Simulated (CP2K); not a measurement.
# GaBr (SMILES [Ga][Br]) at PBE/DZVP-MOLOPT-SR-GTH (core potential)

Aim: the energy change on altering one bond length of GaBr at PBE/DZVP-MOLOPT-SR-GTH (core potential), from 2 runs. 

Program for the calculation: CP2K 2026.2.

2 further runs of the same task are left out: 2 set aside as unsound or not needed.

**1. The system as given**

GaBr: 2 atoms, total charge 0, spin state singlet. As SMILES, `[Ga][Br]`. The shape is that of a PBE0-D4/def2-TZVP optimisation.

Bond lengths: Ga1–Br2 2.374 Å.

**2. A single-point energy at PBE/DZVP-MOLOPT-SR-GTH (core potential)**

Input file calc.inp:

```
&FORCE_EVAL
 METHOD QUICKSTEP
 &DFT
  BASIS_SET_FILE_NAME BASIS_MOLOPT
  POTENTIAL_FILE_NAME GTH_POTENTIALS
  # Quickstep
  &QS
   METHOD GPW
   EPS_DEFAULT 1.0E-10
  &END
  &MGRID
   CUTOFF 400
   REL_CUTOFF 50
   NGRIDS 4
  &END
  &POISSON
   PERIODIC NONE
   POISSON_SOLVER MULTIPOLE
  &END
  # SCF settings
  &SCF
   SCF_GUESS ATOMIC
   EPS_SCF 1.0E-06
   MAX_SCF 80
   ADDED_MOS 10
   &DIAGONALIZATION
    ALGORITHM STANDARD
   &END
   &MIXING
    METHOD DIRECT_P_MIXING
    ALPHA 0.4
   &END
  &END
  &XC
   &XC_FUNCTIONAL PBE
   &END
  &END
  &PRINT
   &MOMENTS
    PERIODIC F
    REFERENCE COM
    MAX_MOMENT 1
   &END
   &MO ON
    ENERGIES T
    OCCUPATION_NUMBERS T
    NDIGITS 6
    &EACH
     QS_SCF 0
    &END
    ADD_LAST NUMERIC
   &END
   &HIRSHFELD OFF
   &END
  &END
 &END
 &SUBSYS
  &CELL
   ABC 7 7 9.4
   PERIODIC NONE
  &END
  &COORD
   UNIT bohr
   Ga     0.0000000     0.0000000     0.0261349
   Br     0.0000000     0.0000000     4.5128928
  &END
  &TOPOLOGY
   &CENTER_COORDINATES
   &END
  &END
  &KIND Ga
   BASIS_SET DZVP-MOLOPT-SR-GTH-q13
   POTENTIAL GTH-PBE-q13
  &END
  &KIND Br
   BASIS_SET DZVP-MOLOPT-SR-GTH-q7
   POTENTIAL GTH-PBE-q7
  &END
 &END
&END

&GLOBAL
 PROJECT calc
 RUN_TYPE ENERGY
 PRINT_LEVEL MEDIUM
&END
```

Started as:

```bash
$ OMP_NUM_THREADS=1 cp2k.psmp calc.inp > calc.out
```

What it wrote:

```text
CP2K| version string:                                       CP2K version 2026.2
[...]
 GLOBAL| Method name                                                        CP2K
[...]
 GLOBAL| Run type                                                         ENERGY
[...]
 DFT| Spin restricted Kohn-Sham (RKS) calculation                            RKS
 DFT| Multiplicity                                                             1
[...]
 DFT| Charge                                                                   0
[...]
 FUNCTIONAL| PBE:
 QS| Method:                                                                 GPW
[...]
 QS| Density cutoff [a.u.]:                                                200.0
[...]
 QS| Relative density cutoff [a.u.]:                                        25.0
[...]
                             - Atoms:                                          2
[...]
                             - Spherical basis functions:                     38
[...]
 Number of electrons:                                                         20
[...]
     1 P_Mix/Diag. 0.40E+00    0.5     0.40289585       -87.9449966691 -8.79E+01
[...]
    11 DIIS/Diag.  0.63E-06    0.5     0.00000098       -88.0190698685 -7.86E-11
  *** SCF run converged in    11 steps ***
[...]
  Overlap energy of the core charge distribution:               0.00000000297083
  Self energy of the core charge distribution:               -124.93920757299396
  Core Hamiltonian energy:                                     35.34313941543849
  Hartree energy:                                              14.29499476377945
  Exchange-correlation energy:                                -12.71799647771064
  Total energy:                                               -88.01906986851583
[...]
                     Mulliken Population Analysis
 #  Atom  Element  Kind  Atomic population                           Net charge
       1     Ga       1         12.704223                              0.295777
       2     Br       2          7.295777                             -0.295777
 # Total charge                             20.000000                  0.000000
[...]
  Dipole moment [Debye]
    X=  0.1638645E-08 Y=  0.1638640E-08 Z= -0.2502476E+01  Total=      2.5024756
 ENERGY| Total FORCE_EVAL ( QS ) energy [hartree]            -88.019069868515828
[...]
```

Wall time 6.6 s (1 thread of Arm Neoverse V2, shared host); peak memory 0.47 GiB.

**3. The distorted shape, same level**

Input file qs.inp:

```
&GLOBAL
   PROJECT qs
   RUN_TYPE ENERGY
   PRINT_LEVEL MEDIUM
&END GLOBAL

&FORCE_EVAL
   METHOD QS
   &DFT
      BASIS_SET_FILE_NAME BASIS_MOLOPT
      POTENTIAL_FILE_NAME GTH_POTENTIALS
      &QS
         METHOD GPW
         EPS_DEFAULT 1.0E-10
      &END QS
      &MGRID
         CUTOFF 400
         REL_CUTOFF 50
         NGRIDS 4
      &END MGRID
      &POISSON
         PERIODIC NONE
         POISSON_SOLVER MULTIPOLE
      &END POISSON
      &SCF
         SCF_GUESS ATOMIC
         EPS_SCF 1.0E-06
         MAX_SCF 30
         &OT
            MINIMIZER DIIS
            PRECONDITIONER FULL_ALL
         &END OT
         &OUTER_SCF
            EPS_SCF 1.0E-06
            MAX_SCF 8
         &END OUTER_SCF
      &END SCF
      &XC
         &XC_FUNCTIONAL PBE
         &END XC_FUNCTIONAL
      &END XC
      &PRINT
         &MOMENTS
            PERIODIC F
            REFERENCE COM
            MAX_MOMENT 1
         &END MOMENTS
         &MO_CUBES
            NLUMO 5
            NHOMO -1
            WRITE_CUBE F
         &END MO_CUBES
         &HIRSHFELD OFF
         &END HIRSHFELD
      &END PRINT
   &END DFT
   &SUBSYS
      &CELL
         ABC 7 7 9.7
         PERIODIC NONE
      &END CELL
      &COORD
         Ga     0.000000     0.000000    -0.342280
         Br     0.000000     0.000000     2.388120
      &END COORD
      &TOPOLOGY
         &CENTER_COORDINATES
         &END CENTER_COORDINATES
      &END TOPOLOGY
      &KIND Ga
         BASIS_SET DZVP-MOLOPT-SR-GTH-q13
         POTENTIAL GTH-PBE-q13
      &END KIND
      &KIND Br
         BASIS_SET DZVP-MOLOPT-SR-GTH-q7
         POTENTIAL GTH-PBE-q7
      &END KIND
   &END SUBSYS
&END FORCE_EVAL
```

Started as:

```bash
$ OMP_NUM_THREADS=1 cp2k.psmp qs.inp > qs.out
```

What it wrote:

```text
CP2K| version string:                                       CP2K version 2026.2
[...]
 GLOBAL| Method name                                                        CP2K
[...]
 GLOBAL| Run type                                                         ENERGY
[...]
 DFT| Spin restricted Kohn-Sham (RKS) calculation                            RKS
 DFT| Multiplicity                                                             1
[...]
 DFT| Charge                                                                   0
[...]
 FUNCTIONAL| PBE:
 QS| Method:                                                                 GPW
[...]
 QS| Density cutoff [a.u.]:                                                200.0
[...]
 QS| Relative density cutoff [a.u.]:                                        25.0
[...]
                             - Atoms:                                          2
[...]
                             - Spherical basis functions:                     38
[...]
 Number of electrons:                                                         20
[...]
     1 OT DIIS     0.15E+00    0.5     0.18728173       -87.3027699908 -8.73E+01
[...]
    20 OT DIIS     0.15E+00    0.5     0.00000073       -88.0073950959 -3.16E-11
  *** SCF run converged in    20 steps ***
[...]
  Overlap energy of the core charge distribution:               0.00000000000300
  Self energy of the core charge distribution:               -124.93920757299396
  Core Hamiltonian energy:                                     35.23852763899960
  Hartree energy:                                              14.37223244271064
  Exchange-correlation energy:                                -12.67894760458601
  Total energy:                                               -88.00739509586673
[...]
                     Mulliken Population Analysis
 #  Atom  Element  Kind  Atomic population                           Net charge
       1     Ga       1         12.604377                              0.395623
       2     Br       2          7.395623                             -0.395623
 # Total charge                             20.000000                 -0.000000
[...]
  Dipole moment [Debye]
    X= -0.7023652E-05 Y=  0.2257081E-05 Z= -0.4689538E+01  Total=      4.6895376
[...]
 HOMO - LUMO gap [eV] :    3.122157
 ENERGY| Total FORCE_EVAL ( QS ) energy [hartree]            -88.007395095866727
[...]
```

It took 12 s on 1 thread of Arm Neoverse V2, shared host; peak memory 0.47 GiB.

**4. Results**

At PBE/DZVP-MOLOPT-SR-GTH (core potential):

```
                                                           quantity         value
                                          first shape: total energy  -88.01907 Eh
                                         first shape: dipole moment        2.50 D
                                           first shape: HOMO energy      -6.21 eV
                                           first shape: LUMO energy      -2.27 eV
                                         first shape: HOMO–LUMO gap       3.94 eV
                                      distorted shape: total energy  -88.00740 Eh
                                     distorted shape: dipole moment        4.69 D
                                       distorted shape: HOMO energy      -5.91 eV
                                       distorted shape: LUMO energy      -2.79 eV
                                     distorted shape: HOMO–LUMO gap       3.12 eV
energy change with the Ga1–Br2 bond stretched from 2.374 to 2.730 Å      0.318 eV
```

**Reading.** With the Ga1–Br2 bond stretched from 2.374 to 2.730 Å the energy rises by 0.32 eV (7.3 kcal/mol). The first shape isn't relaxed at this level, so the change isn't measured from a minimum.
